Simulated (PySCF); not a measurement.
# Os⁵⁹⁺: dipole response in even-tempered 16s10p4d4f

How polarisable is Os⁵⁹⁺ at the levels listed below?

The numbers are computed with PySCF 2.14.0 (unrestricted determinants in a Gaussian basis, no spin-orbit coupling in the energies), except any that are marked as measured or tabulated.

### Step 1. What is computed

* Element: osmium (Z = 76)
* Basis: an even-tempered Gaussian basis (16 s from 16 bohr⁻², ratio 2.5; 10 p from 20 bohr⁻², ratio 2.5; 4 d from 84 bohr⁻², ratio 2.7; 4 f from 130 bohr⁻², ratio 2.7)
* Hamiltonian: no relativity, point nucleus
* State 1: Os⁵⁹⁺: [Ne] 3s2 3p5, 2P determinant
* Methods: UHF, PBE0

Outer shells as boxes (Hund's rule):

Os59+ [Ne] 3s2 3p5
```
[Ne] core
3s [↑↓]
3p [↑↓][↑↓][↑ ]
```

The runs were made by one driver on top of PySCF. The scripts below give each run's settings (the driver also hands on starting orbitals that pick excited configurations), and the logs come from the driver's own runs. The driver starts from symmetry-adapted Hartree-Fock orbitals, holds the occupation by maximum overlap and uses a logarithmic radial grid for functionals, so a plain start would take other cycles.

The integrals over 94 functions and the set-up took 0.13 s of CPU time.

### Step 2. Os⁵⁹⁺: the ladder of methods

**UHF**

The input, input.py:

```python
from pyscf import gto, scf, dft, mp, cc
mol = gto.M(atom="Os 0 0 0", charge=59, spin=1, symmetry="D2h",
            basis=gto.etbs([(0, 16, 16, 2.5), (1, 10, 20, 2.5), (2, 4, 84, 2.7), (3, 4, 130, 2.7)]))
mf = scf.UHF(mol)
mf.irrep_nelec = {'Ag': (3, 3), 'B1u': (2, 2), 'B2u': (2, 2), 'B3u': (2, 1)}
mf.kernel()
```

Log:

```text
damping factor = 0
level_shift factor = 0
DIIS = <class 'pyscf.scf.diis.CDIIS'>
diis_start_cycle = 1
diis_space = 10
diis_damp = 0
SCF conv_tol = 1e-09
SCF conv_tol_grad = None
number electrons alpha = 9  beta = 8
cycle= 1 E= -12586.4911364126  delta_E= -0.00885  |g|= 0.0804  |ddm|= 0.0291
cycle= 2 E= -12586.4913181118  delta_E= -0.000182  |g|= 0.0127  |ddm|= 0.00435
cycle= 3 E= -12586.491322737  delta_E= -4.63e-06  |g|= 8.46e-05  |ddm|= 0.000807
cycle= 4 E= -12586.4913227371  delta_E= -1.13e-10  |g|= 5.29e-06  |ddm|= 3.73e-06
converged SCF energy = -12586.4913227371  <S^2> = 0.75048541  2S+1 = 2.0004854
```

CPU time 8.2 s on a shared host, the integrals not counted.

The occupied shells:

```
shell  electrons  mean orbital energy (eV)  spread (eV)  rms radius (bohr)
 1s α          1                  -72426.0            0             0.0230
 1s β          1                  -72418.6            0             0.0230
 2s α          1                  -15662.4            0             0.0898
 2s β          1                  -15657.6            0             0.0898
 2p α          3                  -15232.4       10.708             0.0771
 2p β          3                  -15223.9        7.531             0.0771
 3s α          1                   -6330.7            0              0.211
 3s β          1                   -6303.9            0              0.211
 3p α          3                   -6149.4       16.418              0.201
 3p β          2                   -6136.4            0              0.201
```

⟨S²⟩ = 0.750, ⟨L²⟩ = 2.00.

The driver then solved the coupled dipole response at imaginary frequencies: mean α = 0.002156 bohr³ (xx, yy, zz: 0.004133, 0.001167, 0.001167), C₆ = 6.091e-05 au for a like pair.

A non-relativistic calculation at this Z misses sizeable relativistic shifts. Spin-orbit coupling, absent here, splits the open shell strongly.

**PBE0**

input.py differs from the last one in:

```diff
@@ -3,3 +3,3 @@
             basis=gto.etbs([(0, 16, 16, 2.5), (1, 10, 20, 2.5), (2, 4, 84, 2.7), (3, 4, 130, 2.7)]))
-mf = scf.UHF(mol)
+mf = dft.UKS(mol, xc="PBE0")
 mf.irrep_nelec = {'Ag': (3, 3), 'B1u': (2, 2), 'B2u': (2, 2), 'B3u': (2, 1)}
```

Log:

```text
damping factor = 0
level_shift factor = 0
DIIS = <class 'pyscf.scf.diis.CDIIS'>
diis_start_cycle = 1
diis_space = 10
diis_damp = 0
SCF conv_tol = 1e-09
SCF conv_tol_grad = None
number electrons alpha = 9  beta = 8
XC functionals = PBE0
    C. Adamo and V. Barone.,  J. Chem. Phys. 110, 6158 (1999)
    M. Ernzerhof and G. E. Scuseria.,  J. Chem. Phys. 110, 5029 (1999)
cycle= 1 E= -12586.9112581383  delta_E= -0.00948  |g|= 0.0283  |ddm|= 0.0277
cycle= 2 E= -12586.9112704961  delta_E= -1.24e-05  |g|= 0.00157  |ddm|= 0.00131
cycle= 3 E= -12586.9112705458  delta_E= -4.97e-08  |g|= 3.34e-05  |ddm|= 8.28e-05
cycle= 4 E= -12586.9112705458  delta_E= -9.09e-12  |g|= 9.32e-07  |ddm|= 1.71e-06
converged SCF energy = -12586.9112705458  <S^2> = 0.75019232  2S+1 = 2.0001923
```

CPU time 11 s on a shared host, the integrals not counted.

The driver then solved the coupled dipole response at imaginary frequencies: mean α = 0.002182 bohr³ (xx, yy, zz: 0.004188, 0.001179, 0.001179), C₆ = 6.053e-05 au for a like pair.

Radial density 4πr²ρ of Os⁵⁹⁺ at UHF:

```
r (bohr)  density  spin density
0.000332    0.414         0.000
0.000558     1.13         0.000
0.000939     3.02         0.000
 0.00158     7.76         0.000
 0.00266     18.7         0.001
 0.00447     40.1         0.008
 0.00752     71.7         0.048
  0.0126     96.0         0.254
  0.0213     90.9         1.017
  0.0358     96.5         2.370
  0.0602      120         1.488
   0.101     56.3         0.672
   0.170     50.8         6.831
   0.286     12.6         1.674
   0.482    0.137         0.016
```

### Step 3. The response side by side

Os⁵⁹⁺, in atomic units:

| method | mean α | C₆ (like pair) | S(−4) |
| --- | --- | --- | --- |
| UHF | 0.002156 | 6.091e-05 | 2.379e-05 |
| PBE0 | 0.002182 | 6.053e-05 | 2.796e-05 |

α(iu) at PBE0:

```
u (hartree)  α(iu) (bohr³)
          0       0.002182
       2.00       0.002080
       4.00       0.001860
       8.00       0.001459
       12.0       0.001201
       16.0       0.001020
       20.0      0.0008805
       30.0      0.0006372
       40.0      0.0004901
       60.0      0.0003361
        100      0.0002166
```

### Step 4. Results

| quantity | value |
| --- | --- |
| α of Os⁵⁹⁺ | 0.002156 (UHF) to 0.002182 (PBE0) bohr³ |

A single London oscillator with the computed α and C₆ of Os⁵⁹⁺ at UHF would have ω = 4 C₆ / (3 α²) = 17.5 hartree. The basis is finite, and no extrapolation was made.
